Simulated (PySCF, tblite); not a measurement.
**C₅H₁₁BO: geometry, infrared bands and NMR shifts**

Aim: predict the infrared bands and NMR shifts of C₅H₁₁BO (`BOCC(=C)CC`).

The runs use tblite 0.8.0 and PySCF 2.14.0, with density-fitted response routines of our own; the level of theory stands in each step. All values are computed, except where a source is named. Atoms count from 0, in the outputs and in this text.

## Step 1: The starting structure

18 atoms, charge 0, multiplicity 1; geometry from: force field or distance geometry start.

Bonds of the start (Å): B0–O1 1.48, O1–C2 1.39, C2–C3 1.51, C3–C4 1.36, C3–C5 1.51, C5–C6 1.53, B0–H7 1.18, B0–H8 1.18, C2–H9 1.12, C2–H10 1.11, C4–H11 1.08, C4–H12 1.09, C5–H13 1.11, C5–H14 1.10, C6–H15 1.10, C6–H16 1.12, C6–H17 1.11.

## Step 2: Geometry optimisation with GFN2-xTB

Job settings and geometry (Å):

```
{"job": {"kind": "relax", "xc": "GFN2-xTB", "basis": "xTB"}, "charge": 0, "multiplicity": 1}
B      3.290300    -0.410600    -0.670700
O      1.988400    -0.853800    -0.127300
C      1.084600     0.207000    -0.172500
C     -0.236200    -0.227300     0.414500
C     -0.304400    -0.523900     1.740000
C     -1.472700    -0.365400    -0.446100
C     -2.435900     0.791200    -0.200700
H      3.517000    -0.536200    -1.816900
H      4.102700     0.061200     0.043500
H      0.905600     0.532000    -1.226700
H      1.435000     1.089100     0.406300
H      0.569800    -0.437900     2.369200
H     -1.240200    -0.848100     2.193900
H     -1.183800    -0.370600    -1.521400
H     -1.979200    -1.322400    -0.231300
H     -1.944100     1.759600    -0.402900
H     -2.785900     0.787100     0.860300
H     -3.319900     0.675400    -0.862900
```

Launch:

```
> OMP_NUM_THREADS=1 python probes_run.py task.json out
```

One launch serves the whole session: the jobs run in the order shown.

The log of the run:

```text
step      E/eV     max force
  0    -587.19718    2.924
  1    -587.40072    1.702
  2    -587.46824    0.999
  3    -587.49149    0.567
  4    -587.50704    0.227
  5    -587.51162    0.214
  6    -587.52512    0.280
  7    -587.53649    0.321
  8    -587.55135    0.327
  9    -587.56543    0.410
 10    -587.58542    0.501
 11    -587.61205    0.554
 12    -587.64425    0.479
 13    -587.67198    0.307
 14    -587.68519    0.276
 15    -587.69583    0.246
 16    -587.70624    0.214
 17    -587.71635    0.342
 18    -587.72820    0.503
 19    -587.75363    0.580
 20    -587.81306    1.015
 21    -587.85690    1.718
 22    -587.93596    0.901
 23    -588.03126    1.252
 24    -588.07943    0.938
 25    -588.13198    0.844
 26    -588.27100    0.775
 27    -588.31829    0.496
 28    -588.36667    0.447
 29    -588.39905    0.369
 30    -588.42100    0.342
 31    -588.44095    0.325
 32    -588.45692    0.322
 33    -588.46908    0.324
 34    -588.47783    0.252
 35    -588.48428    0.167
 36    -588.48806    0.151
 37    -588.49047    0.157
 38    -588.49347    0.147
 39    -588.49747    0.113
 40    -588.50029    0.125
 41    -588.50166    0.095
 42    -588.50236    0.092
 43    -588.50286    0.070
 44    -588.50329    0.050
 45    -588.50363    0.058
 46    -588.50396    0.059
 47    -588.50432    0.043
 48    -588.50470    0.049
 49    -588.50506    0.048
 50    -588.50540    0.042
 51    -588.50577    0.043
 52    -588.50621    0.059
 53    -588.50670    0.060
 54    -588.50717    0.052
 55    -588.50754    0.037
 56    -588.50780    0.036
 57    -588.50799    0.032
 58    -588.50814    0.030
 59    -588.50829    0.030
 60    -588.50846    0.028
 61    -588.50865    0.037
 62    -588.50885    0.039
 63    -588.50906    0.035
 64    -588.50927    0.036
 65    -588.50949    0.035
 66    -588.50971    0.037
 67    -588.50995    0.044
 68    -588.51024    0.051
 69    -588.51063    0.061
 70    -588.51108    0.063
 71    -588.51154    0.052
 72    -588.51193    0.044
 73    -588.51226    0.044
 74    -588.51259    0.041
 75    -588.51294    0.043
 76    -588.51330    0.042
 77    -588.51367    0.053
 78    -588.51409    0.063
 79    -588.51456    0.055
 80    -588.51496    0.038
 81    -588.51523    0.036
 82    -588.51540    0.035
 83    -588.51552    0.047
 84    -588.51570    0.035
 85    -588.51587    0.034
 86    -588.51604    0.036
 87    -588.51627    0.045
 88    -588.51671    0.057
 89    -588.51725    0.047
 90    -588.51789    0.056
 91    -588.51849    0.060
 92    -588.51897    0.054
 93    -588.51940    0.047
 94    -588.51967    0.032
 95    -588.51970    0.046
 96    -588.51982    0.035
 97    -588.51989    0.026
 98    -588.51998    0.022
 99    -588.52016    0.020
100    -588.52026    0.025
101    -588.52039    0.028
102    -588.52055    0.034
103    -588.52086    0.039
104    -588.52133    0.048
105    -588.52186    0.047
106    -588.52232    0.057
107    -588.52278    0.060
108    -588.52307    0.081
109    -588.52350    0.057
110    -588.52384    0.044
111    -588.52434    0.041
112    -588.52472    0.049
113    -588.52516    0.051
114    -588.52559    0.058
115    -588.52615    0.062
116    -588.52717    0.084
117    -588.52776    0.152
118    -588.52942    0.073
119    -588.53031    0.064
120    -588.53086    0.051
121    -588.53120    0.069
122    -588.53157    0.061
123    -588.53179    0.050
124    -588.53192    0.028
125    -588.53200    0.022
126    -588.53206    0.018
127    -588.53211    0.016
128    -588.53218    0.017
129    -588.53225    0.021
130    -588.53233    0.018
131    -588.53238    0.016
132    -588.53241    0.013
133    -588.53243    0.009
```

Along the way: (not every step is listed)

```tsv
step	energy from step 0 (eV)	largest force (eV/Å)
0	0.0000	2.9235
1	-0.2035	1.7020
2	-0.2711	0.9994
3	-0.2943	0.5675
4	-0.3099	0.2268
5	-0.3144	0.2140
6	-0.3279	0.2797
7	-0.3393	0.3211
8	-0.3542	0.3269
20	-0.6159	1.0153
32	-1.2597	0.3223
44	-1.3061	0.0503
56	-1.3106	0.0359
68	-1.3131	0.0507
80	-1.3178	0.0381
92	-1.3218	0.0543
104	-1.3242	0.0476
116	-1.3300	0.0838
128	-1.3350	0.0171
129	-1.3351	0.0215
130	-1.3351	0.0181
131	-1.3352	0.0164
132	-1.3352	0.0130
133	-1.3352	0.0090
```

Close pairs (by a distance rule), those that changed most:

```tsv
bond	before (Å)	after (Å)	change (Å)
B0–O1	1.479	1.319	-0.159
C3–C4	1.360	1.323	-0.037
C6–H16	1.117	1.088	-0.029
C6–H17	1.111	1.087	-0.023
C5–H13	1.113	1.091	-0.022
O1–C2	1.394	1.414	+0.020
C2–H9	1.118	1.098	-0.020
C6–H15	1.105	1.087	-0.018
```

The end geometry stands in the next job.

## Step 3: Infrared spectrum with GFN2-xTB

Job settings and geometry (Å):

```
{"job": {"kind": "ir", "xc": "GFN2-xTB", "basis": "xTB"}, "charge": 0, "multiplicity": 1}
B      2.808315    -0.538606    -0.961866
O      1.594523    -0.022794    -0.998145
C      0.982452     0.670380     0.071783
C     -0.162015    -0.140760     0.629440
C     -0.194533    -0.514429     1.897833
C     -1.247119    -0.484217    -0.352002
C     -2.255907     0.658244    -0.486966
H      3.145625    -1.093358    -1.937439
H      3.515432    -0.439354    -0.019514
H      0.603571     1.616393    -0.336711
H      1.713166     0.889302     0.859181
H      0.584221    -0.252775     2.594233
H     -1.010899    -1.095361     2.292931
H     -0.792625    -0.684996    -1.323739
H     -1.768741    -1.383327    -0.020003
H     -1.775523     1.558820    -0.861531
H     -2.701583     0.883845     0.479458
H     -3.047120     0.379310    -1.178590
```

The log of the run:

```text
mode    cm-1     km/mol
  1      34.4      0.67
  2      55.4      0.32
  3      69.8      0.24
  4     185.8      0.91
  5     219.0      0.31
  6     246.9      1.46
  7     362.8      2.15
  8     407.4      0.90
  9     415.9      1.39
 10     480.9      1.41
 11     625.4      1.70
 12     708.2      0.18
 13     823.1      6.95
 14     835.7      3.99
 15     887.0    121.64
 16     900.2     26.69
 17     919.8     13.40
 18     957.8      3.11
 19     968.2     19.36
 20    1012.2     52.69
 21    1049.1      2.87
 22    1084.0      1.39
 23    1090.6      3.63
 24    1171.6      7.59
 25    1206.1     18.67
 26    1229.0      1.25
 27    1276.2      6.55
 28    1308.4     28.50
 29    1321.6      1.21
 30    1365.3    211.80
 31    1407.5      0.13
 32    1417.6      0.64
 33    1457.1      1.18
 34    1479.8      0.84
 35    1500.7      2.99
 36    1503.5      2.39
 37    1727.8     15.32
 38    2521.6    177.30
 39    2629.9    173.05
 40    2897.6     32.92
 41    2916.1     46.92
 42    2985.8     23.70
 43    2992.5     18.30
 44    3034.8     43.44
 45    3037.0     47.76
 46    3042.1     28.45
 47    3101.7     18.55
 48    3125.5     45.10
```

Hardware: 1 thread of Arm Neoverse V1, shared host.

Which atoms move in the most intense modes:

```tsv
cm⁻¹	km/mol	atoms
887	121.6	H8 37 %, H7 33 %, B0 26 %
1012	52.7	C2 22 %, O1 19 %, H8 14 %
1365	211.8	B0 44 %, O1 37 %
2522	177.3	H8 92 %
2630	173.1	H7 91 %
2916	46.9	H10 82 %, H9 13 %
3037	47.8	H17 62 %, H15 27 %
3126	45.1	H12 48 %, H11 42 %
```

## Step 4: Nuclear shieldings: PBE0/pcSseg-1

Settings changed since step 3:

```diff
@@ -1,2 +1,2 @@
-{"job": {"kind": "ir", "xc": "GFN2-xTB", "basis": "xTB"}, "charge": 0, "multiplicity": 1}
+{"job": {"kind": "nmr", "xc": "PBE0", "basis": "pcSseg-1"}, "charge": 0, "multiplicity": 1}
 B      2.808315    -0.538606    -0.961866
```

With the program's defaults for keys left out, this is: GIAO PBE0/pcSseg-1 NMR shielding, non-relativistic, gas phase.

The log of the run:

```text
coarse grid: 14424 points
cycle   1  E = -296.6993409931  dE =  7.001e-01  |g| = 6.043e-01  |ddm| = 3.574e+00
cycle   2  E = -296.6244167850  dE =  7.492e-02  |g| = 8.873e-01  |ddm| = 1.153e+00
cycle   3  E = -296.7730327002  dE = -1.486e-01  |g| = 1.264e-01  |ddm| = 7.583e-01
cycle   4  E = -296.7760520444  dE = -3.019e-03  |g| = 3.599e-02  |ddm| = 1.130e-01
cycle   5  E = -296.7763243490  dE = -2.723e-04  |g| = 1.330e-02  |ddm| = 3.779e-02
cycle   6  E = -296.7763645500  dE = -4.020e-05  |g| = 4.871e-03  |ddm| = 1.455e-02
cycle   7  E = -296.7763703377  dE = -5.788e-06  |g| = 6.781e-04  |ddm| = 4.423e-03
final grid: 137552 points
cycle   8  E = -296.8297413211  dE = -3.995e-05  |g| = 1.161e-02  |ddm| = 3.160e-02
cycle   9  E = -296.8297159973  dE =  2.532e-05  |g| = 1.674e-02  |ddm| = 1.842e-02
cycle  10  E = -296.8297689744  dE = -5.298e-05  |g| = 1.870e-03  |ddm| = 1.144e-02
cycle  11  E = -296.8297697358  dE = -7.614e-07  |g| = 2.104e-04  |ddm| = 1.643e-03
cycle  12  E = -296.8297697442  dE = -8.399e-09  |g| = 9.227e-05  |ddm| = 2.528e-04
cycle  13  E = -296.8297697459  dE = -1.685e-09  |g| = 4.711e-05  |ddm| = 1.033e-04
cycle  14  E = -296.8297697464  dE = -5.396e-10  |g| = 7.774e-06  |ddm| = 4.600e-05
converged SCF energy = -296.8297697464

GIAO shielding tensors (ppm)
atom      isotropic    diamagn.    paramagn.     s11        s22        s33       span
  0 B       55.424     194.724    -139.300     23.978     43.358     98.936     74.957
  1 O       98.768     396.642    -297.874   -109.107     59.975    345.435    454.542
  2 C      106.720     243.976    -137.256     75.314     96.884    147.963     72.648
  3 C       25.416     262.836    -237.420    -99.127     20.323    155.053    254.181
  4 C       68.133     253.346    -185.213    -32.296     89.398    147.297    179.593
  5 C      157.130     245.718     -88.587    143.232    155.419    172.740     29.509
  6 C      169.268     246.688     -77.420    150.928    170.543    186.332     35.404
  7 H       26.795      30.400      -3.605     25.864     26.233     28.288      2.424
  8 H       26.513      30.691      -4.179     24.930     26.440     28.168      3.238
  9 H       26.472      30.102      -3.629     24.017     26.519     28.880      4.863
 10 H       27.325      31.958      -4.633     24.191     27.988     29.796      5.605
 11 H       26.439      32.001      -5.561     23.619     25.236     30.463      6.844
 12 H       26.513      31.831      -5.317     23.585     25.252     30.703      7.117
 13 H       28.862      30.934      -2.072     24.630     28.596     33.360      8.730
 14 H       29.594      31.644      -2.050     25.358     28.510     34.915      9.557
 15 H       30.335      30.089       0.246     25.881     29.693     35.432      9.551
 16 H       30.850      29.603       1.247     26.852     29.254     36.443      9.591
 17 H       30.397      28.126       2.271     26.217     27.381     37.594     11.378
```

It took 43 s on 1 thread of Arm Neoverse V1, shared host; peak memory 0.78 GiB.

The references, computed at this level on geometries of the same kind, shield at (ppm): 1H TMS 31.72, 13C TMS 186.9, 17O H2O 336.1, 11B BF3·OEt2 100.1. Their shielding less the atom's gives the shift. The references are single molecules in the gas phase, so shifts against H2O, NH3, PH3, H3PO4 or CFCl3 are not on the usual liquid scales and can be off by tens of ppm. Atoms listed in one row are averaged.

```tsv
atoms	environment	σ (ppm)	δ (ppm)	δ scaled to CDCl3
C3	fully substituted alkene carbon	25.4	161.5	155.7
C4	terminal =CH2 carbon	68.1	118.8	114.0
C2	allylic sp3 CH2 bonded to O	106.7	80.2	76.4
C5	allylic sp3 CH2	157.1	29.8	27.2
C6	methyl carbon	169.3	17.7	15.3
H11	hydrogen on a terminal =CH2 carbon	26.44	5.28	5.08
H12	hydrogen on a terminal =CH2 carbon	26.51	5.20	5.01
H7, H8	hydrogen on a boron bonded to O	26.65	5.06	–
H9, H10	hydrogen on an allylic sp3 CH2 bonded to O	26.90	4.82	4.65
H13, H14	hydrogen on an allylic sp3 CH2	29.23	2.49	2.45
H15, H16, H17	hydrogen on a methyl carbon	30.53	1.19	1.23
B0	boron bonded to O, 2 H	55.4	44.6	–
O1	oxygen bonded to C, B	98.8	237.3	–
```

The scaled column applies a straight-line fit of computed shieldings to shifts measured in CDCl3 (root-mean-square error 0.16 ppm for H, 1.9 ppm for C).

Charges from the same density, by scheme (e):

```tsv
atoms	Mulliken	IAO	Hirshfeld	ESP fit
B0	0.28	0.13	0.15	0.38
O1	-0.47	-0.34	-0.14	-0.30
C2	0.19	-0.05	0.02	0.02
C3	-0.45	0.02	0.01	-0.03
C4	-0.05	-0.33	-0.11	-0.51
C5	-0.16	-0.26	-0.07	0.27
C6	-0.27	-0.41	-0.12	-0.32
```

Mayer bond orders: B0–O1 1.29, O1–C2 0.86, C2–C3 1.02, C3–C4 1.99, C3–C5 1.02, C5–C6 1.04.

Orbitals, density, ELF and potential are computed afterwards from the orbital file.

Frontier orbitals at PBE0/pcSseg-1, with the share of their density that lies nearest to each atom:

```tsv
orbital	energy (eV)	lies on
HOMO	-7.58	C3, C4 about 35 % each
LUMO	-0.21	B0 37 %; H7, H8 about 13 % each; O1 12 %
```

ELF in a plane through or near 7 of the atoms.

Ten even steps from '0' (0.00) to '9' (1.00):
```
0000000000000000000000000000
0000000000000000000000000000
0000000000000000000000000000
0000000000048810000000000000
0000000000399963331000000000
0000000000189966751000000000
0000000000027734641000000000
0000699400002688510000000000
0006999910125515400388300000
0007999931237828633898400000
0003899546764557686685100000
0000141067673013682276300000
0000266357884012135999910000
0000376213662000003899900000
0000154000220000000488400000
0000000000000000000000000000
0000000000000000000000000000
0000000000000000000000000000
0000000000000000000000000000
0000000000000000000000000000
```
The map spans 12.3 Å across and 10.4 Å up, centred on the molecule. Atoms in the plane (x, y in Å): O1 (-1.7, -0.9), C3 (0.2, 0.6), C4 (0.3, 1.9), C6 (2.3, -0.8), H8 (-3.5, 0.3), H11 (-0.4, 2.6), H17 (3.0, -1.4).

log10 of the density (e/Å³) in the same plane.

Ten even steps from '0' (-4.0) to '9' (2.1):
```
0000000000000000000000000000
0000000000000100000000000000
0000000000012222110000000000
0000000001234443322100000000
0000000002345655443200000000
0000011112346666543210000000
0001122222345686543211000000
0012334333345676543332100000
0123455544456686544444310000
0123466655566676655655421000
0123466666666666666665421000
0123456667975555667765421000
0012355566765445556666421000
0012344445554333444555421000
0011233333433222333444310000
0001122221111011112222100000
0000001000000000000000000000
0000000000000000000000000000
0000000000000000000000000000
0000000000000000000000000000
```
The map spans 12.3 Å across and 10.4 Å up, centred on the molecule. Atoms in the plane (x, y in Å): O1 (-1.7, -0.9), C3 (0.2, 0.6), C4 (0.3, 1.9), C6 (2.3, -0.8), H8 (-3.5, 0.3), H11 (-0.4, 2.6), H17 (3.0, -1.4).

On the surface of density 0.002 e/bohr³ the electrostatic potential runs from -0.99 V near O1 to 0.89 V near B0.

## Step 5: Outcome

| quantity | value |
| --- | --- |
| strongest single infrared mode (GFN2-xTB) | 1365 cm⁻¹, 212 km/mol |
| zero-point energy (GFN2-xTB) | 94.3 kcal/mol |
| 13C shifts against TMS (PBE0/pcSseg-1) | 161.5, 118.8, 80.2, 29.8, 17.7 ppm |
| 1H shifts against TMS (PBE0/pcSseg-1, means over atoms taken as alike) | 5.28, 5.20, 5.06, 4.82, 2.49, 1.19 ppm |
| 11B shifts against BF3·OEt2 (PBE0/pcSseg-1) | 44.6 ppm |
| 17O shifts against H2O (PBE0/pcSseg-1) | 237.3 ppm |
| surface potential, least and greatest | -0.99 V and 0.89 V |

In words: Over 133 steps the energy fell by 1.335 eV; of the close pairs, B0–O1 changed most, 1.479 to 1.319 Å. All 48 modes are real, so the xTB geometry is a minimum. The strongest single mode, at 1365 cm⁻¹, moves mainly B0 and O1. GFN2-xTB is a fitted tight-binding method: band positions and strengths are rough. Its intensities can rank the bands wrongly. The most deshielded carbon is C3 (fully substituted alkene carbon), at 161.5 ppm: as expected for a trigonal carbon in a double bond. At PBE0/pcSseg-1: Shielding is most anisotropic at O1 (span 455 ppm, paramagnetic term -298 ppm).
